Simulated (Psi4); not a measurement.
**SCAN/def2-TZVPD (density fitting, sweep point 8) run of BCl2F (dichlorofluoroborane)**

Aim: the vertical ionisation energy of BCl2F (dichlorofluoroborane) at SCAN/def2-TZVPD (density fitting, sweep point 8), from 2 runs. 

Program for the calculation: Psi4 1.11.

4 further runs of the same task are left out: 4 set aside as unsound or not needed.

**1. The molecule**

BCl2F: 4 atoms, total charge 0, spin state singlet. SMILES: `FB(Cl)Cl`. The coordinates come from a PBE0-D4/def2-TZVP relaxation.

Bond lengths: F1–B2 1.310 Å, B2–Cl3 1.739 Å, B2–Cl4 1.739 Å. Angles: F1–B2–Cl3 119.3°, F1–B2–Cl4 119.3°, Cl3–B2–Cl4 121.5°.

**2. The energy at SCAN/def2-TZVPD (density fitting, sweep point 8)**

The input, calc.inp:

```
memory 1600 mb

molecule mol {
  0 1
  F      0.21612798    -2.20213565    -1.47623515
  B      0.01494773    -0.15233082    -0.10212080
  Cl    -2.92820622     0.70634183     1.07982730
  Cl     2.69713051     1.64810574     0.49852865
  units bohr
  symmetry c1
}

set globals {
  basis                def2-TZVPD
  puream               true
  scf_type             df
  dft_radial_points    250
  dft_spherical_points 1202
}

energy('scan')
```

On the command line:

```sh
psi4 -i calc.inp -o calc.out -n 1
```

calc.out:

```text
[...]
  Running in c1 symmetry.
[...]
  Nuclear repulsion =  181.669072837694472
[...]
  Multiplicity = 1
[...]
  Nalpha       = 24
  Nbeta        = 24
[...]
    Number of basis functions: 169
[...]
   @DF-RKS iter   1: -1045.24402388900626   -9.84061e-02   3.48219e-03 ADIIS/DIIS
[...]
   @DF-RKS iter   9: -1045.35482100051536   -1.67058e-08   1.87596e-07 DIIS
[...]
    Orbital Energies [Eh]
    ---------------------
    Doubly Occupied:
       1A   -101.211128     2A   -101.211125     3A    -24.528459
       4A     -9.396050     5A     -9.396050     6A     -7.138020
       7A     -7.138018     8A     -7.133324     9A     -7.133324
      10A     -7.131368    11A     -7.131368    12A     -6.781954
      13A     -1.218378    14A     -0.845063    15A     -0.815232
      16A     -0.550379    17A     -0.476192    18A     -0.470586
      19A     -0.462135    20A     -0.378625    21A     -0.356148
      22A     -0.340661    23A     -0.327280    24A     -0.307415
[...]
  @DF-RKS Final Energy: -1045.35482100051536
   => Energetics <=
    Nuclear Repulsion Energy =            181.6690728376944719
    One-Electron Energy =               -1805.0831810781028253
    Two-Electron Energy =                 649.2404187421500410
    DFT Exchange-Correlation Energy =     -71.1811315022572160
    Empirical Dispersion Energy =           0.0000000000000000
    VV10 Nonlocal Energy =                  0.0000000000000000
    Total Energy =                      -1045.3548210005153578
[...]
 Multipole Moments:
 ------------------------------------------------------------------------------------
     Multipole            Electronic (a.u.)      Nuclear  (a.u.)        Total (a.u.)
 ------------------------------------------------------------------------------------
 L = 1.  Multiply by 2.5417464519 to convert [e a0] to [Debye]
 Dipole X            :          0.0708080           -0.0786930           -0.0078849
 Dipole Y            :         -0.7214863            0.8018151            0.0803288
 Dipole Z            :         -0.4836669            0.5375133            0.0538465
 Magnitude           :                                                    0.0970275
[...]
```

It took 3.2 min on 1 thread of Intel Xeon at 2.70GHz, shared host; peak memory 1.4 GiB.

**3. The doublet cation**

The input, calc.dat:

```
memory 1.6 GB

molecule geom {
  1 2
  F      0.21612798    -2.20213565    -1.47623515
  B      0.01494773    -0.15233082    -0.10212080
  Cl    -2.92820622     0.70634183     1.07982730
  Cl     2.69713051     1.64810574     0.49852865
  units au
  symmetry c1
}

set basis def2-TZVPD
set reference uks
set puream true
set scf_type df
set dft_radial_points 250
set dft_spherical_points 1202
set maxiter 100

E, wfn = energy("scan", return_wfn=True)
print_variables()
```

On the command line:

```sh
psi4 -n 1 calc.dat calc.out
```

calc.out:

```text
[...]
  Running in c1 symmetry.
[...]
  Nuclear repulsion =  181.669072837694472
[...]
  Multiplicity = 2
[...]
  Nalpha       = 24
  Nbeta        = 23
[...]
    Number of basis functions: 169
[...]
   @DF-UKS iter   1: -1044.84448532705346    3.01132e-01   3.00269e-03 ADIIS/DIIS
[...]
   @DF-UKS iter  11: -1044.92575585345980   -8.90886e-08   2.66943e-07 DIIS
[...]
   @S^2 Observed:                7.549900651E-01
[...]
    Orbital Energies [Eh]
    ---------------------
    Alpha Occupied:
       1A   -101.516162     2A   -101.516159     3A    -24.758663
       4A     -9.695744     5A     -9.695744     6A     -7.441593
       7A     -7.441593     8A     -7.435221     9A     -7.435220
      10A     -7.430154    11A     -7.430154    12A     -7.031465
      13A     -1.442959    14A     -1.129640    15A     -1.101858
      16A     -0.782556    17A     -0.730806    18A     -0.722818
      19A     -0.686322    20A     -0.628887    21A     -0.628693
      22A     -0.611767    23A     -0.601716    24A     -0.592374
    Alpha Virtual:
      25A     -0.304707    26A     -0.229495    27A     -0.165877
[...]
  @DF-UKS Final Energy: -1044.92575585345980
   => Energetics <=
    Nuclear Repulsion Energy =            181.6690728376944719
    One-Electron Energy =               -1792.0347070540365166
    Two-Electron Energy =                 636.2506823619263514
    DFT Exchange-Correlation Energy =     -70.8108039990442677
    Empirical Dispersion Energy =           0.0000000000000000
    VV10 Nonlocal Energy =                  0.0000000000000000
    Total Energy =                      -1044.9257558534598047
[...]
 Multipole Moments:
 ------------------------------------------------------------------------------------
     Multipole            Electronic (a.u.)      Nuclear  (a.u.)        Total (a.u.)
 ------------------------------------------------------------------------------------
 L = 1.  Multiply by 2.5417464519 to convert [e a0] to [Debye]
 Dipole X            :          0.0287771           -0.0786930           -0.0499158
 Dipole Y            :         -0.2932317            0.8018151            0.5085835
 Dipole Z            :         -0.1965792            0.5375133            0.3409341
 Magnitude           :                                                    0.6143165
[...]
```

Run time: 5.5 min. Hardware: 1 thread of Intel Xeon at 2.70GHz, shared host; peak memory 1.4 GiB.

**4. Outcome**

At SCAN/def2-TZVPD (density fitting, sweep point 8):

| quantity | value |
| --- | --- |
| singlet BCl2F: total energy | -1045.35482 Eh |
| singlet BCl2F: dipole moment | 0.25 D |
| singlet BCl2F: HOMO energy | -8.37 eV |
| singlet BCl2F: LUMO energy | -1.80 eV |
| singlet BCl2F: HOMO–LUMO gap | 6.56 eV |
| doublet cation: total energy | -1044.92576 Eh |
| doublet cation: HOMO energy (highest over α and β) | -15.87 eV |
| doublet cation: LUMO energy (lowest over α and β) | -14.90 eV |
| doublet cation: ⟨S²⟩ | 0.755 |
| vertical ionisation energy (to the doublet cation) | 11.675 eV |

In words: Removing an electron at fixed nuclei costs 11.68 eV (1127 kJ/mol). −ε(HOMO) before ionisation, 8.37 eV, is 3.31 eV below this ionisation energy.
